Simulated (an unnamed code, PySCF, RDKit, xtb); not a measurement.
# C2H7O2Ta: which of the isomers drawn lies lowest?, part 2 of 2

Which of a sample of isomers of C2H7O2Ta is the most stable in the gas at 298.15 K, and what are its properties? The sample is small against all isomers, and the most stable one of this formula need not be in it. One structure proposed beforehand is put among the starts (marked given), to see whether the search confirms or beats it.

xtb, the unnamed code and PySCF; isolated molecules. Earlier steps stand in the parts before.

**10. Last filter: a higher level**

Each finalist gets a single point at CCSD(T)/def2-SVP + MP2/def2-TZVPP - MP2/def2-SVP.

c969ar, CCSD(T)/def2-SVP:

input.yaml

```yaml
crystal:
  periodic: [false, false, false]
  atoms:
    - {symbol: C, position_ang: [-1.632098, -0.048797, -0.911513]}
    - {symbol: C, position_ang: [0.877964, -0.924320, 1.387456]}
    - {symbol: O, position_ang: [1.367438, -0.390551, -1.630379]}
    - {symbol: O, position_ang: [0.802064, 2.112818, -0.059394]}
    - {symbol: Ta, position_ang: [0.427038, 0.270779, -0.351538]}
    - {symbol: H, position_ang: [-2.325196, 0.373637, -0.162182]}
    - {symbol: H, position_ang: [-1.825940, -1.133928, -0.991479]}
    - {symbol: H, position_ang: [-1.875715, 0.394988, -1.891504]}
    - {symbol: H, position_ang: [0.342266, -0.556651, 2.280875]}
    - {symbol: H, position_ang: [1.956448, -0.941825, 1.618217]}
    - {symbol: H, position_ang: [0.570279, -1.969754, 1.203420]}
    - {symbol: H, position_ang: [1.392452, 2.758404, -0.458079]}
basis:
  gaussian:
    orbitals: def2-SVP
correlation:
  method: ccsd_t
  frozen_orbitals: {O: 1, C: 1, Ta: 0, H: 0}
```

Started as:

```bash
dft run input.yaml --threads 2 --pin off --max-ram 5220MiB --events-out events.jsonl --progress --plain --runs-dir runs
```

Standard output, shortened:

```text
Warning: RAYON_NUM_THREADS=2 ignored (pool sized by the plan → 2); use --threads N
Functional definition: HF
  name "HF"
[...]
1232 factors; integrals over basis functions are off by at most 1.2e-3 eV
[...]
mean field -7778.16216839 eV, -285.8421874608 hartree, gradient 2.1e-6 eV, S^2 0.000000; 0 other end points of the search recorded, 0 dependent functions left out
4 core orbitals not correlated: weight in the atoms' cores, before any rotation towards them, 1.000 or more for the frozen orbitals, at most 0.000 for the correlated occupied ones
reference -7778.16216839 eV, -285.8421874608 hartree; 20, 20 occupied and 99, 99 virtual orbitals, 1232 factors
second order -26.72372939 eV of doubles, -0.00000000 eV of singles
cycle   1  -25.67828034 eV  change     1.0e0 eV  update   2.2e-1
[...]
cycle  10  -26.97781538 eV  change   -4.2e-5 eV  update   4.7e-5
perturbative correction -1.04444051 eV, -0.0383824809 hartree
Total energy: -7806.18442429 eV, -286.8719863706 hartree
```

Wall time 38 s (2 threads of Arm Neoverse V1, shared host); peak memory 0.89 GiB.

**11. c969ar at MP2/def2-TZVPP**

Changes to input.yaml since step 10:

```diff
@@ -16,6 +16,3 @@
 basis:
-  gaussian:
-    orbitals: def2-SVP
-correlation:
-  method: ccsd_t
-  frozen_orbitals: {O: 1, C: 1, Ta: 0, H: 0}
+  gaussian: {orbitals: def2-TZVPP}
+correlation: {method: mp2, frozen_orbitals: {O: 1, C: 1, Ta: 0, H: 0}}
```

Started as:

```bash
dft run input.yaml --threads 2 --pin off --max-ram 5220MiB --events-out events.jsonl --progress --plain --runs-dir runs
```

Standard output:

```text
Warning: RAYON_NUM_THREADS=2 ignored (pool sized by the plan → 2); use --threads N
[... 2 set-up lines as earlier in the session ...]
  exchange = exact_x
  correlation = 0
1678 factors; integrals over basis functions are off by at most 1.2e-3 eV
mean field evaluation 1: about -7776.2399 eV, gradient 7.2e1 eV
mean field evaluation 2: about -7776.4249 eV, gradient 7.3e1 eV
mean field evaluation 4: about -7786.1530 eV, gradient 1.3e1 eV
mean field evaluation 8: about -7786.5391 eV, gradient 1.1e0 eV
mean field -7786.54348338 eV, -286.1501951056 hartree, gradient 9.4e-6 eV, S^2 0.000000; 0 other end points of the search recorded, 0 dependent functions left out
4 core orbitals not correlated: weight in the atoms' cores, before any rotation towards them, 1.000 or more for the frozen orbitals, at most 0.000 for the correlated occupied ones
reference -7786.54348338 eV, -286.1501951056 hartree; 20, 20 occupied and 254, 254 virtual orbitals, 1678 factors
second order -34.38626749 eV of doubles, -0.00000000 eV of singles
Total energy: -7820.92975088 eV, -287.4138671281 hartree
```

Run time: 8.7 s. Hardware: 2 threads of Arm Neoverse V1, shared host; peak memory 0.73 GiB.

**12. Putting it together**

Energies in kcal/mol from c969ar; G adds the thermal terms to the CCSD(T)/def2-SVP + MP2/def2-TZVPP - MP2/def2-SVP energy. The columns left of the relaxed level are at the tight-binding geometries, except for labels with r, relaxed at the screening level.

| label | SMILES | spin | r2SCAN-D4/def2-SVP | PBE0-D4/def2-SVP | HF/def2-SVP | MP2/def2-SVP | CCSD(T)/def2-SVP + MP2/def2-TZVPP - MP2/def2-SVP | G | share at equilibrium | T1 |
| --- | --- | --- | --- | --- | --- | --- | --- | --- | --- | --- |
| c969ar | [CH3][Ta]([CH3])([O])[OH] ‡ | singlet | 0.0 | 0.0 | 0.0 | 0.0 | 0.0 | 0.0 | 100.0 % | 0.020 |

‡ marks the bonded skeleton alone, with all bonds drawn single: no Lewis structure was assigned that passes a check against the bond lengths.

Lowest found: c969ar, `[CH3][Ta]([CH3])([O])[OH]` ‡, a singlet. Bond lengths: C1–Ta5 2.158 Å, C2–Ta5 2.158 Å, O3–Ta5 1.720 Å, O4–Ta5 1.902 Å, C1–H6 1.105 Å, C1–H7 1.105 Å, C1–H8 1.103 Å, C2–H9 1.105 Å, C2–H10 1.103 Å, C2–H11 1.105 Å, O4–H12 0.961 Å. Some angles: C1–Ta5–C2 109.1°, C1–Ta5–O3 105.8°, C1–Ta5–O4 111.8°, C2–Ta5–O3 105.8°, C2–Ta5–O4 111.8°, O3–Ta5–O4 112.3°, Ta5–C1–H6 111.5°, Ta5–C1–H7 109.4°, Ta5–C1–H8 112.4°, Ta5–C2–H9 111.5°.

```xyz
12

C    -1.6321   -0.0488   -0.9115
C     0.8780   -0.9243    1.3875
O     1.3674   -0.3906   -1.6304
O     0.8021    2.1128   -0.0594
Ta    0.4270    0.2708   -0.3515
H    -2.3252    0.3736   -0.1622
H    -1.8259   -1.1339   -0.9915
H    -1.8757    0.3950   -1.8915
H     0.3423   -0.5567    2.2809
H     1.9564   -0.9418    1.6182
H     0.5703   -1.9698    1.2034
H     1.3925    2.7584   -0.4581
```

‡ marks the bonded skeleton alone, with all bonds drawn single: no Lewis structure was assigned that passes a check against the bond lengths.

**13. Density, orbitals and dipole (PBE0/def2-TZVPD)**

Changes to input.yaml since step 11:

```diff
@@ -16,3 +16,9 @@
 basis:
-  gaussian: {orbitals: def2-TZVPP}
-correlation: {method: mp2, frozen_orbitals: {O: 1, C: 1, Ta: 0, H: 0}}
+  gaussian:
+    orbitals: def2-TZVPD
+total_charge: 0
+hamiltonian:
+  xc: {name: PBE0}
+output:
+  forces: true
+  orbitals: {seedname: orbitals}
```

Started as:

```bash
dft run input.yaml --threads 2 --pin off --max-ram 5220MiB --events-out events.jsonl --progress --plain --runs-dir runs
```

Standard output, shortened:

```text
Warning: RAYON_NUM_THREADS=2 ignored (pool sized by the plan → 2); use --threads N
[... 2 set-up lines as earlier in the session ...]
[...]
1508 factors; their error is unknown
[...]
mean field -7832.85532374 eV, -287.8521238475 hartree, gradient 5.6e-5 eV, S^2 0.000000; 0 other end points of the search recorded, 0 dependent functions left out
[...]
reference -7832.85537311 eV, -287.8521256617 hartree; 24, 24 occupied and 236, 236 virtual orbitals, 1508 factors
Total energy: -7832.85537311 eV, -287.8521256617 hartree
Atom 0 at    -1.632098    -0.048797    -0.911513 Å, force    -0.319774    -0.023299    -0.084476 eV/Å
Atom 1 at     0.877964    -0.924320     1.387456 Å, force     0.077350    -0.161845     0.279107 eV/Å
Atom 2 at     1.367438    -0.390551    -1.630379 Å, force    -0.051885     0.038758     0.072002 eV/Å
Atom 3 at     0.802064     2.112818    -0.059394 Å, force     0.064460     0.130679    -0.020596 eV/Å
Atom 4 at     0.427038     0.270779    -0.351538 Å, force     0.156409     0.010370    -0.167770 eV/Å
Atom 5 at    -2.325196     0.373637    -0.162182 Å, force     0.160338    -0.114723    -0.190797 eV/Å
Atom 6 at    -1.825940    -1.133928    -0.991479 Å, force     0.043575     0.271750     0.024276 eV/Å
Atom 7 at    -1.875715     0.394988    -1.891504 Å, force     0.055747    -0.117228     0.250731 eV/Å
Atom 8 at     0.342266    -0.556651     2.280875 Å, force     0.134249    -0.105635    -0.215091 eV/Å
Atom 9 at     1.956448    -0.941825     1.618217 Å, force    -0.277205    -0.001240    -0.054059 eV/Å
Atom 10 at     0.570279    -1.969754     1.203420 Å, force     0.073253     0.261228     0.051454 eV/Å
Atom 11 at     1.392452     2.758404    -0.458079 Å, force    -0.116517    -0.188815     0.055219 eV/Å
Dipole moment:    -0.194791     0.330382     0.338602 e Å
```

Run time: 13 s. Hardware: 2 threads of Arm Neoverse V1, shared host; peak memory 0.78 GiB.

**14. Electronic excitations (TD-PBE0/def2-SVPD)**

An in-house driver calls PySCF's response routines at TD-PBE0/def2-SVPD; it has no typed input.

Standard output:

```text
coarse grid: 46904 points
cycle   1  E = -287.1411160732  dE = -1.267e+01  |g| = 1.259e+00  |ddm| = 8.342e+00
cycle   2  E = -286.8006623664  dE =  3.405e-01  |g| = 1.774e+00  |ddm| = 3.610e+00
cycle   3  E = -287.5241814816  dE = -7.235e-01  |g| = 5.154e-01  |ddm| = 2.253e+00
cycle   4  E = -287.5612929611  dE = -3.711e-02  |g| = 3.052e-01  |ddm| = 6.330e-01
cycle   5  E = -287.5796468463  dE = -1.835e-02  |g| = 5.656e-02  |ddm| = 2.322e-01
cycle   6  E = -287.5802732676  dE = -6.264e-04  |g| = 1.783e-02  |ddm| = 5.646e-02
cycle   7  E = -287.5803293135  dE = -5.605e-05  |g| = 5.736e-03  |ddm| = 1.664e-02
cycle   8  E = -287.5803368722  dE = -7.559e-06  |g| = 1.211e-03  |ddm| = 6.546e-03
final grid: 97992 points
cycle   9  E = -287.5803052897  dE =  1.362e-06  |g| = 2.902e-03  |ddm| = 5.656e-03
cycle  10  E = -287.5802937987  dE =  1.149e-05  |g| = 8.106e-03  |ddm| = 7.573e-03
cycle  11  E = -287.5803069464  dE = -1.315e-05  |g| = 6.908e-04  |ddm| = 5.626e-03
cycle  12  E = -287.5803070664  dE = -1.200e-07  |g| = 4.890e-05  |ddm| = 7.511e-04
cycle  13  E = -287.5803070669  dE = -4.228e-10  |g| = 2.218e-05  |ddm| = 5.429e-05
converged SCF energy = -287.5803070669

Static polarisability (au): isotropic 73.891, principal 67.983 74.596 79.094

Singlet excitations
state   eV       nm        f      main configurations
  1   4.9393    251.0   0.00213   H->L 0.99
  2   5.7377    216.1   0.00218   H-1->L 0.60, H->L+1 0.38
  3   5.9343    208.9   0.01093   H->L+1 0.57, H-1->L 0.37
  4   6.3095    196.5   0.01243   H-3->L 0.64, H-1->L+1 0.29
  5   6.3989    193.8   0.00364   H-2->L 0.77, H-4->L 0.18
  6   6.4150    193.3   0.00297   H-1->L+1 0.65, H-3->L 0.30
  7   6.5467    189.4   0.00769   H-4->L 0.76, H-2->L 0.17
  8   6.7430    183.9   0.00057   H->L+2 0.94

Triplet excitations (Tamm-Dancoff, eV): 4.5918 5.1506 5.2593
```

The roots found:

| excited state | energy (eV) | strength |
| --- | --- | --- |
| 1 | 4.939 | 0.0021 |
| 2 | 5.738 | 0.0022 |
| 3 | 5.934 | 0.0109 |
| 4 | 6.309 | 0.0124 |
| 5 | 6.399 | 0.0036 |
| 6 | 6.415 | 0.0030 |
| 7 | 6.547 | 0.0077 |
| 8 | 6.743 | 0.0006 |

**15. The cation at the same geometry (PBE0/def2-TZVPD)**

Changes to input.yaml since step 13:

```diff
@@ -18,7 +18,7 @@
     orbitals: def2-TZVPD
-total_charge: 0
+total_charge: 1
+magnetization:
+  spin_polarized: true
+  initial_magnetization: 1
 hamiltonian:
-  xc: {name: PBE0}
-output:
-  forces: true
-  orbitals: {seedname: orbitals}
+  xc: pbe0
```

Started as:

```bash
dft run input.yaml --threads 2 --pin off --max-ram 5220MiB --events-out events.jsonl --progress --plain --runs-dir runs
```

Standard output:

```text
Warning: RAYON_NUM_THREADS=2 ignored (pool sized by the plan → 2); use --threads N
[... 2 set-up lines as earlier in the session ...]
  parameter a = 0.25
  parameter kappa = 0.804
  parameter beta = 0.06672455060314922
  exchange = (1 - a)*pbe_x(kappa = kappa, mu = beta*pi^2/3) + a*exact_x
  correlation = pbe_c(beta = beta)
1508 factors; their error is unknown
mean field evaluation 1: about -7794.6957 eV, gradient 8.9e1 eV
mean field evaluation 2: about -7570.1680 eV, gradient 2.3e2 eV
mean field evaluation 4: about -7818.3312 eV, gradient 3.5e1 eV
mean field evaluation 8: about -7822.9035 eV, gradient 3.9e-1 eV
mean field evaluation 16: about -7822.9105 eV, gradient 5.4e-3 eV
mean field evaluation 32: about -7822.6484 eV, gradient 1.1e0 eV
mean field -7822.91048091 eV, -287.4866576141 hartree, gradient 3.2e-5 eV, S^2 0.763648; 6 other end points of the search recorded, 0 dependent functions left out
reference -7822.91052490 eV, -287.4866592307 hartree; 24, 23 occupied and 236, 237 virtual orbitals, 1508 factors
Total energy: -7822.91052490 eV, -287.4866592307 hartree
```

Run time: 29 s. Hardware: 2 threads of Arm Neoverse V1, shared host; peak memory 0.93 GiB.

Difference from the parent: 9.94 eV.

**16. The anion at the same geometry (PBE0/def2-TZVPD)**

Changes to input.yaml since step 15:

```diff
@@ -18,3 +18,3 @@
     orbitals: def2-TZVPD
-total_charge: 1
+total_charge: -1
 magnetization:
@@ -23,2 +23,4 @@
 hamiltonian:
-  xc: pbe0
+  xc: {name: PBE0}
+scf:
+  lower_state_search: off
```

Started as:

```bash
dft run input.yaml --threads 2 --pin off --max-ram 5220MiB --events-out events.jsonl --progress --plain --runs-dir runs
```

Standard output, shortened:

```text
Warning: RAYON_NUM_THREADS=2 ignored (pool sized by the plan → 2); use --threads N
[... 2 set-up lines as earlier in the session ...]
[...]
1508 factors; their error is unknown
[...]
mean field -7832.37429395 eV, -287.8344463286 hartree, gradient 6.9e-6 eV, S^2 0.753674; 0 other end points of the search recorded, 0 dependent functions left out
reference -7832.37435440 eV, -287.8344485502 hartree; 25, 24 occupied and 235, 236 virtual orbitals, 1508 factors
Total energy: -7832.37435440 eV, -287.8344485502 hartree
Checks for a lower state left out: stability, starts, cluster_reference, orbital_swaps, neighbouring_geometries, increment
```

Wall time 17 s (2 threads of Arm Neoverse V1, shared host); peak memory 0.86 GiB.

Parent less the species with the added electron: -0.48 eV. The extra electron isn't bound at this geometry, so the number measures the basis, not the molecule.

**17. The triplet at the same geometry (PBE0/def2-TZVPD)**

Changes to input.yaml since step 16:

```diff
@@ -18,9 +18,6 @@
     orbitals: def2-TZVPD
-total_charge: -1
+hamiltonian:
+  xc: pbe0
 magnetization:
   spin_polarized: true
-  initial_magnetization: 1
-hamiltonian:
-  xc: {name: PBE0}
-scf:
-  lower_state_search: off
+  initial_magnetization: 2
```

Started as:

```bash
dft run input.yaml --threads 2 --pin off --max-ram 5220MiB --events-out events.jsonl --progress --plain --runs-dir runs
```

Standard output, shortened:

```text
Warning: RAYON_NUM_THREADS=2 ignored (pool sized by the plan → 2); use --threads N
[... 7 set-up lines as earlier in the session ...]
1508 factors; their error is unknown
mean field evaluation 1: about -7811.3448 eV, gradient 6.8e1 eV
mean field evaluation 2: about -7717.0640 eV, gradient 1.6e2 eV
mean field evaluation 4: about -7827.9429 eV, gradient 9.9e0 eV
mean field evaluation 8: about -7828.2585 eV, gradient 2.0e-1 eV
mean field evaluation 16: about -7828.2660 eV, gradient 7.2e-3 eV
mean field evaluation 32: about -7827.4568 eV, gradient 5.8e0 eV
mean field -7828.26595790 eV, -287.6834677634 hartree, gradient 2.7e-5 eV, S^2 2.005464; 6 other end points of the search recorded, 0 dependent functions left out
reference -7828.26600624 eV, -287.6834695400 hartree; 25, 23 occupied and 235, 237 virtual orbitals, 1508 factors
Total energy: -7828.26600624 eV, -287.6834695400 hartree
```

It took 30 s on 2 threads of Arm Neoverse V1, shared host; peak memory 0.93 GiB.

It lies 4.59 eV above the singlet.

**18. Results**

This closing draws on all 2 parts.

| quantity | value |
| --- | --- |
| lowest structure found | [CH3][Ta]([CH3])([O])[OH] ‡, singlet |
| funnel | 8 starts, 4 minima at GFN2-xTB, 5 screening runs, 1 rescued, 3 relaxed, 1 ranked |
| dipole moment (PBE0/def2-TZVPD) | 2.46 D |
| HOMO energy (PBE0/def2-TZVPD) | -8.06 eV |
| LUMO energy (PBE0/def2-TZVPD) | -1.25 eV |
| HOMO–LUMO gap (PBE0/def2-TZVPD) | 6.81 eV |
| lowest excitation (TD-PBE0/def2-SVPD) | 4.94 eV (f = 0.002) |
| strongest of the states computed, same level | 6.31 eV (f = 0.012) |
| lowest triplet excitation, same level, Tamm-Dancoff | 4.59 eV |
| vertical ionisation energy | 9.94 eV |
| vertical electron affinity | -0.48 eV (unbound: the value depends on the basis) |
| vertical triplet less singlet | +4.59 eV |

In words: The search ends on `[CH3][Ta]([CH3])([O])[OH]` ‡. Only this structure reached the final ranking, so no rival was compared at the last level. Spin-orbit coupling, which matters for elements this heavy, is left out. The structure proposed beforehand is the winner. Lowest found is not proven lowest: the search is finite, and each finalist counts with one conformer. Only 1 drawn pattern was tried, so whole families of isomers are missing, and the result ranks this sample alone.

‡ marks the bonded skeleton alone, with all bonds drawn single: no Lewis structure was assigned that passes a check against the bond lengths.
